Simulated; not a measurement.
# MgSiH₃NO: geometry optimisation

The task: find the minimum of MgSiH₃NO nearest to the start.

Method: RKS PBE-D4/def2-SVP; program: unnamed code.

**1. The starting structure**

7 atoms, charge 0, spin multiplicity 1.

Atoms are counted from 1 here; the program's logs count them from 0.

Bond lengths: O1–Si2 1.670 Å, O1–H5 0.977 Å, Si2–N3 1.599 Å, Si2–H6 1.494 Å, N3–Mg4 1.891 Å, Mg4–H7 1.704 Å. Angles: Si2–O1–H5 112.3°, O1–Si2–N3 127.5°, O1–Si2–H6 102.2°, N3–Si2–H6 130.3°, Si2–N3–Mg4 166.3°, N3–Mg4–H7 179.0°.

Geometry (Å):

```xyz
7
H3MgNOSi
O    -1.2001    1.6216    1.3171
Si   -0.0611    0.4402    1.0064
N     0.2004   -0.3208   -0.3749
Mg    0.8213   -1.4396   -1.7677
H    -1.7392    1.8322    0.5304
H     0.6186    0.3011    2.3299
H     1.3602   -2.4348   -3.0412
```

**2. Relaxation**

File input.yaml:

```yaml
crystal:
  periodic: [false, false, false]
  atoms:
    - { symbol: O, position_ang: [-1.200053, 1.621586, 1.317118] }
    - { symbol: Si, position_ang: [-0.06112, 0.440176, 1.006427] }
    - { symbol: "N", position_ang: [0.200442, -0.320756, -0.374927] }
    - { symbol: Mg, position_ang: [0.821263, -1.439574, -1.767722] }
    - { symbol: H, position_ang: [-1.739244, 1.832239, 0.530439] }
    - { symbol: H, position_ang: [0.618552, 0.301125, 2.329877] }
    - { symbol: H, position_ang: [1.360151, -2.434796, -3.041211] }
basis:
  gaussian: { orbitals: def2-SVP }
hamiltonian:
  xc: pbe
  dispersion: d4
output:
  forces: true
relax:
  f_tol: 0.003
  max_steps: 120
```

Run with:

```
$ dft run input.yaml --threads 1 --pin off --max-ram 2560MiB --backend cpu --events-out ev --progress --plain --runs-dir out
```

Standard output:

```text
Warning: RAYON_NUM_THREADS=1 ignored (pool sized by the plan → 1); use --threads N
The last accepted step is kept in <dir> (removed where the run ends without a failure and the disk answers)
Engine: dft, x86_64-unknown-linux-gnu
Functional definition: PBE
  parameter kappa = 0.804
  parameter beta = 0.06672455060314922
  exchange = pbe_x(kappa = kappa, mu = beta*pi^2/3)
  correlation = pbe_c(beta = beta)
864 factors; their error is unknown
mean field evaluation 1: about -16870.9746 eV, gradient 9.4e1 eV
mean field evaluation 2: about -16760.3681 eV, gradient 1.7e2 eV
mean field evaluation 4: about -16887.3558 eV, gradient 3.7e1 eV
mean field evaluation 8: about -16890.0330 eV, gradient 1.4e-1 eV
mean field evaluation 16: about -16889.9709 eV, gradient 9.4e-5 eV
mean field -16889.97086656 eV, -620.6949809127 hartree, gradient 4.0e-5 eV, S^2 0.000000; 0 other end points of the search recorded, 0 dependent functions left out
the calculation of the forces begins
reference -16889.97091155 eV, -620.6949825659 hartree; 22, 22 occupied and 57, 57 virtual orbitals, 864 factors
relax step   1: F+E_penalty+E_count = -16890.11356525 eV  Δ(F+E_penalty+E_count) = +0.000e0 eV  max|allowed force component| = 2.691e-2 eV/Å  Δτ_max = 0.0000 Å  (27 SCF iters, accepted)
these checks for a lower state are left out or cut short: starts, cluster_reference, orbital_swaps, neighbouring_geometries, increment
864 factors; their error is unknown
mean field -16889.97091091 eV, -620.6949825424 hartree, gradient 1.2e-5 eV, S^2 0.000000; 0 other end points of the search recorded, 0 dependent functions left out
the calculation of the forces begins
reference -16889.97095589 eV, -620.6949841955 hartree; 22, 22 occupied and 57, 57 virtual orbitals, 864 factors
relax step   2: F+E_penalty+E_count = -16890.11360806 eV  Δ(F+E_penalty+E_count) = -4.281e-5 eV  max|allowed force component| = 1.591e-2 eV/Å  Δτ_max = 0.0029 Å  (22 SCF iters, accepted)
these checks for a lower state are left out or cut short: starts, cluster_reference, orbital_swaps, neighbouring_geometries, increment
864 factors; their error is unknown
mean field -16889.97099674 eV, -620.6949856965 hartree, gradient 2.6e-5 eV, S^2 0.000000; 0 other end points of the search recorded, 0 dependent functions left out
the calculation of the forces begins
reference -16889.97104171 eV, -620.6949873491 hartree; 22, 22 occupied and 57, 57 virtual orbitals, 864 factors
relax step   3: F+E_penalty+E_count = -16890.11368737 eV  Δ(F+E_penalty+E_count) = -7.931e-5 eV  max|allowed force component| = 1.552e-2 eV/Å  Δτ_max = 0.0094 Å  (29 SCF iters, accepted)
these checks for a lower state are left out or cut short: starts, cluster_reference, orbital_swaps, neighbouring_geometries, increment
864 factors; their error is unknown
mean field evaluation 32: about -16890.0292 eV, gradient 1.6e0 eV
mean field -16889.97124199 eV, -620.6949947095 hartree, gradient 2.5e-5 eV, S^2 0.000000; 0 other end points of the search recorded, 0 dependent functions left out
the calculation of the forces begins
reference -16889.97128690 eV, -620.6949963599 hartree; 22, 22 occupied and 57, 57 virtual orbitals, 864 factors
relax step   4: F+E_penalty+E_count = -16890.11390689 eV  Δ(F+E_penalty+E_count) = -2.195e-4 eV  max|allowed force component| = 2.519e-2 eV/Å  Δτ_max = 0.0278 Å  (27 SCF iters, accepted)
these checks for a lower state are left out or cut short: starts, cluster_reference, orbital_swaps, neighbouring_geometries, increment
864 factors; their error is unknown
mean field -16889.97132580 eV, -620.6949977892 hartree, gradient 2.1e-5 eV, S^2 0.000000; 0 other end points of the search recorded, 0 dependent functions left out
the calculation of the forces begins
reference -16889.97137065 eV, -620.6949994375 hartree; 22, 22 occupied and 57, 57 virtual orbitals, 864 factors
relax step   5: F+E_penalty+E_count = -16890.11393929 eV  Δ(F+E_penalty+E_count) = -3.240e-5 eV  max|allowed force component| = 3.224e-2 eV/Å  Δτ_max = 0.0415 Å  (29 SCF iters, accepted)
these checks for a lower state are left out or cut short: starts, cluster_reference, orbital_swaps, neighbouring_geometries, increment
864 factors; their error is unknown
mean field -16889.97138264 eV, -620.6949998783 hartree, gradient 2.4e-5 eV, S^2 0.000000; 0 other end points of the search recorded, 0 dependent functions left out
the calculation of the forces begins
reference -16889.97142749 eV, -620.6950015263 hartree; 22, 22 occupied and 57, 57 virtual orbitals, 864 factors
relax step   6: F+E_penalty+E_count = -16890.11400430 eV  Δ(F+E_penalty+E_count) = -6.501e-5 eV  max|allowed force component| = 2.311e-2 eV/Å  Δτ_max = 0.0063 Å  (29 SCF iters, accepted)
these checks for a lower state are left out or cut short: starts, cluster_reference, orbital_swaps, neighbouring_geometries, increment
864 factors; their error is unknown
mean field -16889.97144523 eV, -620.6950021784 hartree, gradient 2.4e-5 eV, S^2 0.000000; 0 other end points of the search recorded, 0 dependent functions left out
the calculation of the forces begins
reference -16889.97149007 eV, -620.6950038261 hartree; 22, 22 occupied and 57, 57 virtual orbitals, 864 factors
relax step   7: F+E_penalty+E_count = -16890.11408539 eV  Δ(F+E_penalty+E_count) = -8.110e-5 eV  max|allowed force component| = 2.160e-3 eV/Å  Δτ_max = 0.0090 Å  (29 SCF iters, accepted)
these checks for a lower state are left out or cut short: starts, cluster_reference, orbital_swaps, neighbouring_geometries, increment
864 factors; their error is unknown
mean field evaluation 64: about -16889.9714 eV, gradient 3.1e-4 eV
mean field -16889.97144797 eV, -620.6950022792 hartree, gradient 2.4e-5 eV, S^2 0.000000; 0 other end points of the search recorded, 0 dependent functions left out
the calculation of the forces begins
reference -16889.97149280 eV, -620.6950039267 hartree; 22, 22 occupied and 57, 57 virtual orbitals, 864 factors
relax step   8: F+E_penalty+E_count = -16890.11408957 eV  Δ(F+E_penalty+E_count) = -4.175e-6 eV  max|allowed force component| = 2.158e-3 eV/Å  Δτ_max = 0.0047 Å  (29 SCF iters, accepted)
864 factors; their error is unknown
mean field -16889.97144797 eV, -620.6950022792 hartree, gradient 2.3e-5 eV, S^2 0.000000; 1 other end points of the search recorded, 0 dependent functions left out
the calculation of the forces begins
reference -16889.97149280 eV, -620.6950039267 hartree; 22, 22 occupied and 57, 57 virtual orbitals, 864 factors
Total energy: -16890.11413440 eV, -620.7002459086 hartree
Atom 0 at    -1.203901     1.619200     1.288107 Å, force     0.002081    -0.001987    -0.001799 eV/Å
Atom 1 at    -0.051878     0.438321     1.027530 Å, force    -0.002077     0.000158     0.002158 eV/Å
Atom 2 at     0.248350    -0.359460    -0.323624 Å, force     0.000606     0.001138    -0.001478 eV/Å
Atom 3 at     0.820416    -1.439872    -1.765803 Å, force    -0.000140    -0.000904     0.000147 eV/Å
Atom 4 at    -1.731000     1.809453     0.487946 Å, force    -0.001008     0.000870     0.000157 eV/Å
Atom 5 at     0.601795     0.334265     2.367426 Å, force     0.000640     0.000409     0.000940 eV/Å
Atom 6 at     1.316209    -2.401906    -3.081581 Å, force    -0.000102     0.000316    -0.000124 eV/Å
Dipole moment:    -0.143986     0.156669     0.054105 e Å
```

Run time: 57 s. Hardware: 1 thread of Intel Xeon at 2.50GHz (Skylake/Cascade Lake), shared host; peak memory 0.16 GiB.

Step by step:

```csv
step,energy from step 1 (eV),largest force component (eV/Å)
1,0.0000,0.0269
2,0.0000,0.0159
3,-0.0001,0.0155
4,-0.0003,0.0252
5,-0.0004,0.0322
6,-0.0004,0.0231
7,-0.0005,0.0022
8,-0.0005,0.0022
```

Bond lengths before and after, largest changes first:

```csv
bond,before (Å),after (Å),change (Å)
Si2–N3,1.599,1.598,-0.001
N3–Mg4,1.891,1.891,-0.001
Si2–H6,1.494,1.494,+0.000
O1–H5,0.977,0.977,+0.000
O1–Si2,1.670,1.670,+0.000
Mg4–H7,1.704,1.704,-0.000
```

**3. What came out**

| quantity | value |
| --- | --- |
| energy gained | 0.0005 eV |
| root mean square move | 0.050 Å |
| dipole moment | 1.05 D |

Bond lengths: O1–Si2 1.670 Å, O1–H5 0.977 Å, Si2–N3 1.598 Å, Si2–H6 1.494 Å, N3–Mg4 1.891 Å, Mg4–H7 1.704 Å. Angles: Si2–O1–H5 112.5°, O1–Si2–N3 127.9°, O1–Si2–H6 102.2°, N3–Si2–H6 129.9°, Si2–N3–Mg4 170.9°, N3–Mg4–H7 179.1°. No frequencies were computed here.
